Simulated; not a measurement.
# TiTeAs: the cost of one run

Method: DFT PBE, scalar-relativistic, plane waves, PAW.

2 further runs of the same task are left out: 1 that didn't finish, 1 set aside as unsound or not needed.

## (1) The starting structure

It takes space group R-3m (No. 166, trigonal). Conventional cell: a = 4.975 Å, b = 4.975 Å, c = 19.050 Å, α = 90.00°, β = 90.00°, γ = 120.00°. Around Ti (site symmetry -3m) lie 2 Te at 2.72 Å and 6 As at 2.91 Å. Ti (site symmetry -3m) is surrounded by 2 As at 2.72 Å and 6 Te at 2.91 Å. Te (site symmetry 3m) is surrounded by 4 Ti at 2.72 to 2.91 Å and 3 Te at 3.01 Å. As (site symmetry 3m) has 4 Ti at 2.72 to 2.91 Å as nearest neighbours.

Coordinates:

```cif
data_structure
_symmetry_space_group_name_H-M 'P 1'
_symmetry_Int_Tables_number 1
_cell_length_a 6.9694
_cell_length_b 6.9694
_cell_length_c 6.9694
_cell_angle_alpha 41.822
_cell_angle_beta 41.822
_cell_angle_gamma 41.822
_cell_volume 136.11
loop_
_atom_site_label
_atom_site_type_symbol
_atom_site_fract_x
_atom_site_fract_y
_atom_site_fract_z
_atom_site_occupancy
Ti1 Ti 0.00000 0.00000 0.00000 1
Ti2 Ti 0.50000 0.50000 0.50000 1
Te1 Te 0.14286 0.14286 0.14286 1
Te2 Te 0.85714 0.85714 0.85714 1
As1 As 0.64254 0.64254 0.64254 1
As2 As 0.35746 0.35746 0.35746 1
```

It is the end of an earlier relaxation with the same method, from a generated guess; it is a trial structure. At a tolerance of 0.05 Å it has space group R-3m (No. 166); it has 22.69 Å³/atom, an uncorrected energy of -0.21 eV/atom over the elements.

## (2) Bands, states and charges

input.yaml reads:

```yaml
crystal:
  lattice:
    - [2.4875121789, 1.4361658261, 6.3499438976]
    - [-2.4875121789, 1.4361658261, 6.3499438976]
    - [0.0, -2.8723316522, 6.3499438976]
  atoms:
    - { symbol: Ti, position: [0.0, 0.0, 0.0] }
    - { symbol: Ti, position: [0.5, 0.5, 0.5] }
    - { symbol: Te, position: [0.142857244, 0.142857244, 0.142857244] }
    - { symbol: Te, position: [0.857142756, 0.857142756, 0.857142756] }
    - { symbol: As, position: [0.6425414473, 0.6425414473, 0.6425414473] }
    - { symbol: As, position: [0.3574585527, 0.3574585527, 0.3574585527] }
basis:
  ecutwfc: 420
kpoints:
  mp_grid: { grid: [12, 12, 12] }
  band_path:
    path:
      - [[0.0, 0.0, 0.0], [0.5, 0.5, 0.5], [0.79923147, 0.20076853, 0.5]]
      - [[0.5, -0.20076853, 0.20076853], [0.5, 0.0, 0.0], [0.0, 0.0, 0.0], [0.35038427, -0.35038427, 0.0]]
      - [[0.64961573, 0.0, 0.35038427], [0.5, 0.0, 0.5], [0.0, 0.0, 0.0]]
    npoints: 14
hamiltonian:
  xc: pbe
scf:
  occupations: { method: gaussian, width: 0.1 }
  n_extra_bands: 15
output:
  forces: true
  stress: true
  eigenvalues: true
  populations: true
  dos: { projected: true, de: 0.02, nscf_kmesh: { grid: [15, 15, 15] } }
  bader: true
  write_density: true
  write_potential: true
  elf: true
  volumetric_format: npy
```

The run is started by

```console
> dft run input.yaml --threads 1 --pin off --max-ram 2560MiB --backend cpu --events-out ev --progress --plain --runs-dir out
```

What time and memory should one allow on 1 thread of Intel Xeon 6975P-C (Granite Rapids), shared host?

About 2.8 min, with a peak of 1.9 GiB.
